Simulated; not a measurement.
# Exchange and kinetic functionals tested on atomic densities: Fr, Po⁶¹⁺, Te⁴⁺, Zn²⁺, Hs⁺, Fe⁸⁺

The task here is to estimate one member of a computed series from the others.

Method: non-relativistic Kohn-Sham, exchange-only LDA, spin-polarised, spherical densities, point nucleus; open shells are filled with parallel spins first. Code: a radial shooting solver on a logarithmic mesh, Libxc functionals.

### What is computed

| Property | Result |
| --- | --- |
| species | Fr ([Rn] 7s1), Po⁶¹⁺ ([Ar] 3d5), Te⁴⁺ ([Kr] 4d10 5s2), Zn²⁺ ([Ar] 3d10), Hs⁺ ([Rn] 5f14 6d5 7s2), Fe⁸⁺ ([Ar]) |

Set-up of the first run:

Settings of this run:

```text
Z 87
configuration [Rn] 7s1
relativity non-relativistic
functional lda,
spin polarised
nucleus point
```

Steps of the session up to this table: Fr, [Rn] 7s1.

One table of the session follows, with a row left open; its other results are not shown here.

Sizes of the orbitals, from the radial functions (bohr): The rows 5d up and 5d down agree to the last digit and may rest on the same set-up.

```
  level    <r>  outermost maximum (interpolated)  90 % within  nodes
  5d up  1.023                             0.904         1.50      2
5d down  1.023                             0.904         1.50      2
  6s up  1.987                              1.77         2.85      5
6s down  1.982                              1.77         2.84      5
  6p up  2.335                              2.00         3.43      4
6p down      ?                                 ?            ?      ?
  7s up  6.237                              5.32         9.19      6
7s down  6.475                              4.95         10.1      6
```

Q: Estimate the row for 6p down from the others.

**Answer.** <r>: 2.311; outermost maximum (interpolated): 2.00; 90 % within: 3.38; nodes: 4. In the column «<r>» it lies between 6s up (1.987) and 6p up (2.335).

Time and hardware: 6 timed runs behind this took 0.15 to 0.44 s of wall time each (median 0.26 s), on one thread (processor not recorded).
